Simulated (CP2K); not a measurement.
**Two attempts at C2H6FNSn (SMILES [F][SnH]1[CH2]N[CH2]1)**

Wanted: the energy of C2H6FNSn, PM3.

Program for the calculation: CP2K 2026.2.

## 1. The molecule

C2H6FNSn: 11 atoms, total charge 0, spin state singlet. SMILES: `[F][SnH]1[CH2]N[CH2]1`. The shape comes from a force field and isn't a relaxed structure.

Bond lengths: F1–Sn2 1.911 Å, Sn2–C3 2.108 Å, C3–N4 1.514 Å, Sn2–C5 2.150 Å, N4–C5 1.497 Å, Sn2–H6 1.767 Å, C3–H7 1.088 Å, C3–H8 1.162 Å, N4–H9 0.999 Å, C5–H10 1.073 Å, C5–H11 1.106 Å. Some angles: F1–Sn2–C3 110.3°, F1–Sn2–C5 111.7°, C3–Sn2–C5 62.6°, Sn2–C3–N4 101.9°, C3–N4–C5 94.6°, Sn2–C5–N4 100.6°, F1–Sn2–H6 123.3°, C3–Sn2–H6 117.2°, C5–Sn2–H6 116.5°, Sn2–C3–H7 114.6°.

## 2. Try one

File molecule.inp:

```
&global
    project_name molecule
    run_type ENERGY
    print_level MEDIUM
&end global

&force_eval
    method QUICKSTEP
    &dft
        ! Quickstep
        &qs
            method PM7
            eps_default 1.0E-10
            &se
                &coulomb
                    cutoff [angstrom] 50
                    rc_range [angstrom] 0
                &end coulomb
                &exchange
                    cutoff [angstrom] 50
                    rc_range [angstrom] 0
                &end exchange
            &end se
        &end qs
        &poisson
            periodic NONE
            poisson_solver ANALYTIC
        &end poisson
        ! SCF settings
        &scf
            scf_guess ATOMIC
            eps_scf 1.0E-07
            max_scf 100
            added_mos 8
            &diagonalization
                algorithm STANDARD
            &end diagonalization
            &mixing
                method DIRECT_P_MIXING
                alpha 0.4
            &end mixing
        &end scf
        ! extra output
        &print
            &moments
                periodic F
                reference COM
                max_moment 1
            &end moments
            &mo ON
                energies T
                occupation_numbers T
                ndigits 6
                &each
                    qs_scf 0
                &end each
                add_last NUMERIC
            &end mo
            &hirshfeld OFF
            &end hirshfeld
        &end print
    &end dft
    ! atoms, cell and kinds
    &subsys
        &cell
            abc 16.9 16 15.7
            periodic NONE
        &end cell
        &coord
            F     -2.867300    -0.163400    -0.029600
            Sn    -1.196400     0.655000     0.407200
            C      0.263600    -0.818900     0.781600
            N      1.144200    -0.704300    -0.444400
            C      0.279100     0.313600    -1.119200
            H     -1.063800     2.170200     1.305600
            H     -0.128600    -1.828400     0.887400
            H      0.942100    -0.546600     1.685100
            H      2.012400    -0.295300    -0.165900
            H     -0.182800    -0.077600    -2.004800
            H      0.863000     1.238600    -1.282500
        &end coord
        &topology
            &center_coordinates
            &end center_coordinates
        &end topology
    &end subsys
&end force_eval
```

The run is started by

```
$ OMP_NUM_THREADS=1 cp2k.psmp -i molecule.inp > molecule.out 2>&1
```

The program printed:

```text
*******************************************************************************
 *   ___                                                                       *
 *  /   \                                                                      *
 * [ABORT]                                                                     *
 *  \___/                    invalid value for enumeration:PM7                 *
 *    |                                                                        *
 *  O/|                                                                        *
 * /| |                                                                        *
 * / \                                     input/input_enumeration_types.F:215 *
 *******************************************************************************

 ===== Routine Calling Stack =====

            6 val_create_parsing
            5 section_vals_parse
            4 section_vals_parse
            3 section_vals_parse
            2 section_vals_parse
            1 read_input
```

It took 1.3 s on 1 thread of AMD EPYC 7R43 (Zen 3), shared host; peak memory 0.16 GiB.

## 3. What went wrong

The input was rejected.

The telling line is `\___/                    invalid value for enumeration:PM7`. The fault: the keyword for the method is given a word that it doesn't take. 

## 4. Second attempt

File calc.inp:

```
&FORCE_EVAL
   METHOD QUICKSTEP
   &DFT
      # Quickstep
      &QS
         METHOD PM3
         EPS_DEFAULT 1.0E-10
         &SE
            &COULOMB
               CUTOFF [angstrom] 50
               RC_RANGE [angstrom] 0
            &END
            &EXCHANGE
               CUTOFF [angstrom] 50
               RC_RANGE [angstrom] 0
            &END
         &END
      &END
      &POISSON
         PERIODIC NONE
         POISSON_SOLVER ANALYTIC
      &END
      &SCF
         SCF_GUESS ATOMIC
         EPS_SCF 1.0E-06
         MAX_SCF 100
         &DIAGONALIZATION
            ALGORITHM STANDARD
         &END
         &MIXING
            METHOD DIRECT_P_MIXING
            ALPHA 0.4
         &END
      &END
      # extra output
      &PRINT
         &MOMENTS
            PERIODIC F
            REFERENCE COM
            MAX_MOMENT 1
         &END
         &MO ON
            ENERGIES T
            OCCUPATION_NUMBERS T
            NDIGITS 6
            &EACH
               QS_SCF 0
            &END
            ADD_LAST NUMERIC
         &END
         &HIRSHFELD OFF
         &END
      &END
   &END
   # structure
   &SUBSYS
      # vacuum box
      &CELL
         ABC 14.9 14 13.7
         PERIODIC NONE
      &END
      &COORD
         F      5.010150     6.665700     6.980250
         Sn     6.681050     7.484100     7.417050
         C      8.141050     6.010200     7.791450
         N      9.021650     6.124800     6.565450
         C      8.156550     7.142700     5.890650
         H      6.813650     8.999300     8.315450
         H      7.748850     5.000700     7.897250
         H      8.819550     6.282500     8.694950
         H      9.889850     6.533800     6.843950
         H      7.694650     6.751500     5.005050
         H      8.740450     8.067700     5.727350
      &END
   &END
&END

&GLOBAL
   PROJECT_NAME calc
   RUN_TYPE ENERGY
   PRINT_LEVEL MEDIUM
&END
```

The run is started by

```
$ OMP_NUM_THREADS=1 cp2k.psmp -i calc.inp -o calc.out
```

The program printed:

```text
CP2K| version string:                                       CP2K version 2026.2
[...]
 GLOBAL| Method name                                                        CP2K
[...]
 GLOBAL| Run type                                                         ENERGY
[...]
                             - Atoms:                                         11
[...]
                             - Spherical basis functions:                     26
[...]
 Number of electrons:                                                         30
[...]
     1 P_Mix/Diag. 0.40E+00    0.0     0.75211939       -30.8362739499 -3.08E+01
[...]
    18 DIIS/Diag.  0.14E-06    0.0     0.00000043       -37.1904743421 -5.28E-12
  *** SCF run converged in    18 steps ***
  Core-core repulsion energy [eV]:                           2043.71818781607135
  Core Hamiltonian energy [eV]:                             -1640.84662216435618
  Two-electron integral energy [eV]:                        -2829.75167756210840
  Electronic energy [eV]:                                   -3055.72246094541015
  Total energy [eV]:                                        -1012.00427312933891
  Atomic reference energy [eV]:                              1012.14578348613099
  Heat of formation [kcal/mol]:                                 3.26330661006342
[...]
 SE_DIPOLE| Moment [Debye]         -1.30131294      -2.44556330      -1.38880625
 SE_DIPOLE| Derivative [a.u.]       0.00000000       0.00000000       0.00000000
 ENERGY| Total FORCE_EVAL ( QS ) energy [hartree]            -37.190474342065009
[...]
```

It took 1.4 s on 1 thread of AMD EPYC 7R43 (Zen 3), shared host; peak memory 0.18 GiB.

## 5. Results

Level: PM3.

| quantity | value |
| --- | --- |
| total energy | -37.19047 Eh |
| dipole moment | 3.10 D |
| HOMO energy | -9.54 eV |
| heat of formation | 3.3 kcal/mol |
